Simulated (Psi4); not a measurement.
# r2SCAN/cc-pV(T+d)Z (density fitting with def2-universal-jkfit, sweep point 4) run of GaSiH4F (SMILES [F][GaH][SiH3])

What is the vertical singlet–triplet gap of GaSiH4F at r2SCAN/cc-pV(T+d)Z (density fitting with def2-universal-jkfit, sweep point 4)? The job is set up through a Python script.

The results are computed with Psi4 1.11.

### 1 Starting point

GaSiH4F has 7 atoms, charge 0, and is taken as a singlet. As SMILES, `[F][GaH][SiH3]`. The shape is that of a PBE0-D4/def2-TZVP optimisation.

Bond lengths: F1–Ga2 1.766 Å, Ga2–Si3 2.406 Å, Ga2–H4 1.565 Å, Si3–H5 1.487 Å, Si3–H6 1.487 Å, Si3–H7 1.487 Å. Angles: F1–Ga2–Si3 112.7°, F1–Ga2–H4 112.3°, Si3–Ga2–H4 135.0°, Ga2–Si3–H5 109.4°, Ga2–Si3–H6 111.2°, Ga2–Si3–H7 109.6°, H5–Si3–H6 108.8°, H5–Si3–H7 108.9°, H6–Si3–H7 108.9°.

### 2 A single-point energy at r2SCAN/cc-pV(T+d)Z (density fitting with def2-universal-jkfit, sweep point 4)

calc.py

```python
import psi4

psi4.set_memory('1600 MB')
psi4.set_num_threads(1)
psi4.core.set_output_file('run.log', False)

molecule = psi4.geometry("""
F      0.231600    -2.152100     1.342200
Ga     0.019100    -0.400000     1.279300
Si    -0.029700     0.450800    -0.970800
H     -0.096900     0.235400     2.704700
H     -1.196100    -0.125700    -1.691600
H     -0.144400     1.933400    -0.983000
H      1.216400     0.058100    -1.680800
symmetry c1
""")

psi4.set_options({
    'puream': True,
    'scf_type': 'df',
    'dft_radial_points': 99,
    'dft_spherical_points': 590,
    'df_basis_scf': 'def2-universal-jkfit',
})

energy_value = psi4.energy("r2scan/cc-pV(T+d)Z", molecule=molecule)
print('E =', round(energy_value, 9))
```

Started as:

```sh
$ python calc.py
```

run.log:

```text
[...]
  Running in c1 symmetry.
[...]
  Nuclear repulsion =  246.997178545031261
[...]
  Multiplicity = 1
[...]
  Nalpha       = 29
  Nbeta        = 29
[...]
    Number of basis functions: 168
[...]
   @DF-RKS iter   1: -2315.25225165400752   -2.17528e+00   1.24093e-02 ADIIS/DIIS
[...]
   @DF-RKS iter  10: -2316.63310701783075   -3.47759e-08   2.12789e-07 DIIS
[...]
    Orbital Energies [Eh]
    ---------------------
    Doubly Occupied:
       1A   -372.019073     2A    -65.840911     3A    -45.768189
       4A    -40.492419     5A    -40.488242     6A    -40.487902
       7A    -24.432553     8A     -5.467097     9A     -5.211253
      10A     -3.738394    11A     -3.727013    12A     -3.724949
      13A     -3.552758    14A     -3.552208    15A     -3.552186
      16A     -1.078790    17A     -0.781928    18A     -0.779178
      19A     -0.777339    20A     -0.772200    21A     -0.769261
      22A     -0.519884    23A     -0.426350    24A     -0.348945
      25A     -0.341535    26A     -0.333931    27A     -0.333598
      28A     -0.329012    29A     -0.262103
[...]
  @DF-RKS Final Energy: -2316.63310701783075
   => Energetics <=
    Nuclear Repulsion Energy =            246.9971785450312609
    One-Electron Energy =               -3720.0109179564842634
    Two-Electron Energy =                1264.2516286384247906
    DFT Exchange-Correlation Energy =    -107.8709962448024839
    Empirical Dispersion Energy =           0.0000000000000000
    VV10 Nonlocal Energy =                  0.0000000000000000
    Total Energy =                      -2316.6331070178307527
[...]
 Multipole Moments:
 ------------------------------------------------------------------------------------
     Multipole            Electronic (a.u.)      Nuclear  (a.u.)        Total (a.u.)
 ------------------------------------------------------------------------------------
 L = 1.  Multiply by 2.5417464519 to convert [e a0] to [Debye]
 Dipole X            :          0.3111476           -0.4068427           -0.0956951
 Dipole Y            :         -4.1290315            4.9629024            0.8338710
 Dipole Z            :          8.4015251           -8.5775386           -0.1760135
 Magnitude           :                                                    0.8576008
[...]
```

Standard output:

```text
E = -2316.633107018
```

It took 40 s on 1 thread of INTEL XEON PLATINUM 8581C at 2.30GHz (Emerald Rapids), shared host; peak memory 1.6 GiB.

### 3 The triplet at the same level

job.py

```python
import psi4

psi4.set_memory('1600 MB')
psi4.set_num_threads(1)
psi4.set_output_file('fgah4si.out', False)

geom = psi4.geometry("""
0 3
F      0.231600    -2.152100     1.342200
Ga     0.019100    -0.400000     1.279300
Si    -0.029700     0.450800    -0.970800
H     -0.096900     0.235400     2.704700
H     -1.196100    -0.125700    -1.691600
H     -0.144400     1.933400    -0.983000
H      1.216400     0.058100    -1.680800
symmetry c1
""")

psi4.set_options({
    'basis': 'cc-pV(T+d)Z',
    'reference': 'uks',
    'puream': True,
    'scf_type': 'df',
    'dft_radial_points': 99,
    'dft_spherical_points': 590,
    'maxiter': 100,
    'df_basis_scf': 'def2-universal-jkfit',
})

e_tot = psi4.energy("r2scan")
print(f'r2scan energy: {e_tot:.10f} Eh')
```

Started as:

```sh
$ python job.py
```

fgah4si.out:

```text
[...]
  Running in c1 symmetry.
[...]
  Nuclear repulsion =  246.997178545031261
[...]
  Multiplicity = 3
[...]
  Nalpha       = 30
  Nbeta        = 28
[...]
    Number of basis functions: 168
[...]
   @DF-UKS iter   1: -2314.89177157290942   -1.81480e+00   1.30008e-02 ADIIS/DIIS
[...]
   @DF-UKS iter  13: -2316.49084733474228   -7.47482e-08   4.46776e-07 DIIS
[...]
   @S^2 Observed:                2.006674122E+00
[...]
    Orbital Energies [Eh]
    ---------------------
    Alpha Occupied:
       1A   -372.019040     2A    -65.895098     3A    -45.767876
       4A    -40.490566     5A    -40.490001     6A    -40.488235
       7A    -24.449421     8A     -5.466540     9A     -5.261095
      10A     -3.731896    11A     -3.729625    12A     -3.727215
      13A     -3.607536    14A     -3.600922    15A     -3.600294
      16A     -1.093666    17A     -0.782138    18A     -0.779333
      19A     -0.777555    20A     -0.773252    21A     -0.771244
      22A     -0.558914    23A     -0.448690    24A     -0.374883
      25A     -0.365529    26A     -0.360801    27A     -0.352181
      28A     -0.346402    29A     -0.311149    30A     -0.131136
    Alpha Virtual:
[...]
  @DF-UKS Final Energy: -2316.49084733474228
   => Energetics <=
    Nuclear Repulsion Energy =            246.9971785450312609
    One-Electron Energy =               -3719.1069471797941333
    Two-Electron Energy =                1263.4282515604218133
    DFT Exchange-Correlation Energy =    -107.8093302604012393
    Empirical Dispersion Energy =           0.0000000000000000
    VV10 Nonlocal Energy =                  0.0000000000000000
    Total Energy =                      -2316.4908473347422841
  UHF NO Occupations:
  HONO-2 :   28  A 1.9984216
  HONO-1 :   29  A 1.0000000
[...]
 Multipole Moments:
 ------------------------------------------------------------------------------------
     Multipole            Electronic (a.u.)      Nuclear  (a.u.)        Total (a.u.)
 ------------------------------------------------------------------------------------
 L = 1.  Multiply by 2.5417464519 to convert [e a0] to [Debye]
 Dipole X            :          0.3004118           -0.4068427           -0.1064309
 Dipole Y            :         -4.0067061            4.9629024            0.9561963
 Dipole Z            :          7.9025348           -8.5775386           -0.6750037
 Magnitude           :                                                    1.1752740
[...]
```

On the terminal:

```text
r2scan energy: -2316.4908473347 Eh
```

Wall time 70 s (1 thread of INTEL XEON PLATINUM 8581C at 2.30GHz (Emerald Rapids), shared host); peak memory 1.6 GiB.

### 4 Outcome

Level: r2SCAN/cc-pV(T+d)Z (density fitting with def2-universal-jkfit, sweep point 4).

| quantity | value |
| --- | --- |
| singlet: total energy | -2316.63311 Eh |
| singlet: dipole moment | 2.18 D |
| singlet: HOMO energy | -7.13 eV |
| singlet: LUMO energy | -2.53 eV |
| singlet: HOMO–LUMO gap | 4.61 eV |
| triplet: total energy | -2316.49085 Eh |
| triplet: dipole moment | 2.99 D |
| triplet: HOMO energy (highest over α and β) | -3.57 eV |
| triplet: ⟨S²⟩ | 2.007 |
| vertical energy of the triplet above the singlet | 3.871 eV |

**Reading.** At this shape the triplet lies 3.87 eV (374 kJ/mol) above the singlet.
